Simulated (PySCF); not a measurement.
# GeSi2H6 (SMILES [SiH2]1[SiH2][GeH2]1): HF/cc-pVTZ

What is the vertical ionisation energy of GeSi2H6 at HF/cc-pVTZ? 

Program for the calculation: PySCF 2.14.0.

## (1) Starting point

GeSi2H6: 9 atoms, total charge 0, spin state singlet. SMILES: `[SiH2]1[SiH2][GeH2]1`. The coordinates come from a PBE0-D4/def2-TZVP relaxation.

Bond lengths: Si1–Si2 2.328 Å, Si1–Ge3 2.381 Å, Si2–Ge3 2.381 Å, Si1–H4 1.484 Å, Si1–H5 1.484 Å, Si2–H6 1.484 Å, Si2–H7 1.484 Å, Ge3–H8 1.531 Å, Ge3–H9 1.531 Å. Some angles: Si1–Si2–Ge3 60.7°, Si2–Si1–Ge3 60.7°, Si1–Ge3–Si2 58.6°, Si1–Si2–H6 118.7°, Si1–Si2–H7 118.6°, Ge3–Si2–H6 118.4°, Ge3–Si2–H7 118.2°, Si2–Si1–H4 118.7°, Si2–Si1–H5 118.6°, Ge3–Si1–H4 118.4°.

## (2) The energy at HF/cc-pVTZ

input.py reads:

```python
# [SiH2]1[SiH2][GeH2]1
from pyscf import gto, scf

mol = gto.Mole()
mol.atom = [
    ('Si', (-1.023500, 0.159700, -0.877500)),
    ('Si', (1.067600, 0.832000, -0.104800)),
    ('Ge', (-0.043700, -0.978400, 0.969600)),
    ('H', (-1.109100, -0.549900, -2.177800)),
    ('H', (-2.192100, 1.037100, -0.621500)),
    ('H', (1.179200, 2.121500, 0.620500)),
    ('H', (2.262100, 0.530400, -0.931600)),
    ('H', (0.492300, -2.396900, 0.757800)),
    ('H', (-0.632900, -0.755400, 2.365200)),
]
mol.charge = 0
mol.spin = 0
mol.basis = 'cc-pvtz'
mol.max_memory = 1860
mol.verbose = 4
mol.build()

mf = scf.RHF(mol)
mf.conv_tol = 1e-10
mf.kernel()
if not mf.converged:
    mf = mf.newton().run(mf.mo_coeff, mf.mo_occ)

energy = mf.e_tot
print(f'total energy: {energy:.8f} hartree')
```

The run is started by

```console
$ OMP_NUM_THREADS=1 python input.py
```

The log of the run:

```text
PySCF version 2.14.0

[... 63 lines left out ...]
converged SCF energy = -2656.74267014259
total energy: -2656.74267014 hartree
```

Wall time 19 s (1 thread of Arm Neoverse V2, shared host); peak memory 1.5 GiB.

## (3) The doublet cation

job.py reads:

```python
from pyscf import gto, scf

mol = gto.M(
    atom=[
    ('Si', (-1.023500, 0.159700, -0.877500)),
    ('Si', (1.067600, 0.832000, -0.104800)),
    ('Ge', (-0.043700, -0.978400, 0.969600)),
    ('H', (-1.109100, -0.549900, -2.177800)),
    ('H', (-2.192100, 1.037100, -0.621500)),
    ('H', (1.179200, 2.121500, 0.620500)),
    ('H', (2.262100, 0.530400, -0.931600)),
    ('H', (0.492300, -2.396900, 0.757800)),
    ('H', (-0.632900, -0.755400, 2.365200)),
],
    basis='cc-pvtz',
    max_memory=1860,
    charge=1,
    spin=1,
    verbose=3,
)

mf = scf.UHF(mol)
mf.conv_tol = 1e-10
mf.kernel()
if not mf.converged:
    mf = mf.newton().run(mf.mo_coeff, mf.mo_occ)

etot = mf.e_tot
print('E(%s) = %.9f' % ('HF', etot))
```

The run is started by

```console
$ OMP_NUM_THREADS=1 python job.py
```

The log of the run:

```text
converged SCF energy = -2656.45681752501  <S^2> = 0.77735853  2S+1 = 2.0271739
E(HF) = -2656.456817525
```

It took 34 s on 1 thread of Arm Neoverse V2, shared host; peak memory 1.5 GiB.

## (4) What came out

At HF/cc-pVTZ:

```
                                          quantity           value
                     singlet GeSi2H6: total energy  -2656.74267 Eh
                    singlet GeSi2H6: dipole moment          0.14 D
                      singlet GeSi2H6: HOMO energy        -8.81 eV
                      singlet GeSi2H6: LUMO energy         2.49 eV
                    singlet GeSi2H6: HOMO–LUMO gap        11.30 eV
                      doublet cation: total energy  -2656.45682 Eh
doublet cation: HOMO energy (highest over α and β)       -14.24 eV
 doublet cation: LUMO energy (lowest over α and β)        -6.81 eV
                              doublet cation: ⟨S²⟩           0.777
vertical ionisation energy (to the doublet cation)        7.778 eV
```

In words: The vertical ionisation energy comes to 7.78 eV (179 kcal/mol). −ε(HOMO) before ionisation, 8.81 eV, is 1.03 eV above this ionisation energy. Mulliken charges (singlet GeSi2H6) run from -0.08 on H8 to +0.13 on Ge3.
